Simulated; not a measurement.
**CuF (wurtzite type): Wannier runs under varied settings**

Does this Wannier input for CuF (wurtzite type) end well? It is run as it stands.

Program: an electronic-structure code. Level of theory: plane waves, PAW; settings as the input shows. These are calculated values, not measurements.

1 further run of the same task is left out (it didn't finish).

## Step 1: The system as given

The structure is hexagonal, space group P6_3mc (No. 186). The conventional cell has a = 2.790 Å, b = 2.790 Å, c = 6.721 Å, α = 90.00°, β = 90.00°, γ = 120.00°. Around Cu (site symmetry 3m) lie 4 F at 1.90 to 2.17 Å. F (site symmetry 3m) is surrounded by 4 Cu at 1.90 to 2.17 Å.

As a file:

```cif
data_structure
_symmetry_space_group_name_H-M 'P 1'
_symmetry_Int_Tables_number 1
_cell_length_a 2.7898
_cell_length_b 2.7898
_cell_length_c 6.7211
_cell_angle_alpha 90.000
_cell_angle_beta 90.000
_cell_angle_gamma 120.000
_cell_volume 45.30
loop_
_atom_site_label
_atom_site_type_symbol
_atom_site_fract_x
_atom_site_fract_y
_atom_site_fract_z
_atom_site_occupancy
Cu1 Cu 0.33333 0.66667 0.04599 1
Cu2 Cu 0.66667 0.33333 0.54599 1
F1 F 0.33333 0.66667 0.32901 1
F2 F 0.66667 0.33333 0.82901 1
```

Cell and atoms come from an earlier r2SCAN relaxation. No spin polarisation is used; should the compound be magnetic, its bands and low-energy spectrum would differ.

## Step 2: Input 1

Input file input.yaml:

```yaml
crystal:
  lattice:
    - [2.7897758198, 0.0, 0.0]
    - [-1.3948879099, 2.4160167308, 0.0]
    - [0.0, 0.0, 6.7211226043]
  atoms:
    - { symbol: Cu, position: [0.3333333333, 0.6666666667, 0.0459865611] }
    - { symbol: Cu, position: [0.6666666667, 0.3333333333, 0.5459865611] }
    - { symbol: F, position: [0.3333333333, 0.6666666667, 0.3290134389] }
    - { symbol: F, position: [0.6666666667, 0.3333333333, 0.8290134389] }
kpoints:
  mp_grid: { grid: [9, 9, 4] }
  band_path:
    path:
      - [[0.0, 0.0, 0.0], [0.5, -7.36364648007e-17, -9.160084184563e-35], [0.3333333333333, 0.3333333333333, -1.110531785418e-34], [0.0, 0.0, 0.0], [3.943474194635e-52, -7.286583740346e-52, 0.5], [0.5, -7.36364648007e-17, 0.5], [0.3333333333333, 0.3333333333333, 0.5], [3.943474194635e-52, -7.286583740346e-52, 0.5]]
      - [[0.5, -7.36364648007e-17, 0.5], [0.5, -7.36364648007e-17, -9.160084184563e-35]]
      - [[0.3333333333333, 0.3333333333333, 0.5], [0.3333333333333, 0.3333333333333, -1.110531785418e-34]]
    npoints: 10
hamiltonian:
  xc: pbe
scf:
  occupations: { method: fermi_dirac, width: 0.02 }
  n_extra_bands: 6
output:
  forces: false
  stress: false
  eigenvalues: true
  wannier:
    kmesh: [9, 9, 4]
    projections: [{ species: Cu, l: d, shell: 3 }]
    minimise: true
    write_hr: true
    conv_tol: 1.0e-08
    max_iter: 3
```

The run is started by

```bash
> dft run input.yaml --threads 4 --pin off --max-ram 3686MiB --backend cpu --events-out ev --progress --plain --runs-dir out
```

The log of the run:

```text
Error: invalid value for `output.wannier.max_iter`: must be ≥ 5; got 3
```

Run time: 0.05 s. Hardware: 4 threads of Intel Xeon 6975P-C (Granite Rapids), shared host; peak memory 0.089 GiB.

The program refused the input. The last message names the cause.

## Step 3: Summary

```tsv
input	settings	ended	fault	time
1	PBE, 10 functions, 9×9×4	refused	see the message	0.05 s
```

**Reading.** 1 refused. No run passed without a fault or warning, so no result is quoted.
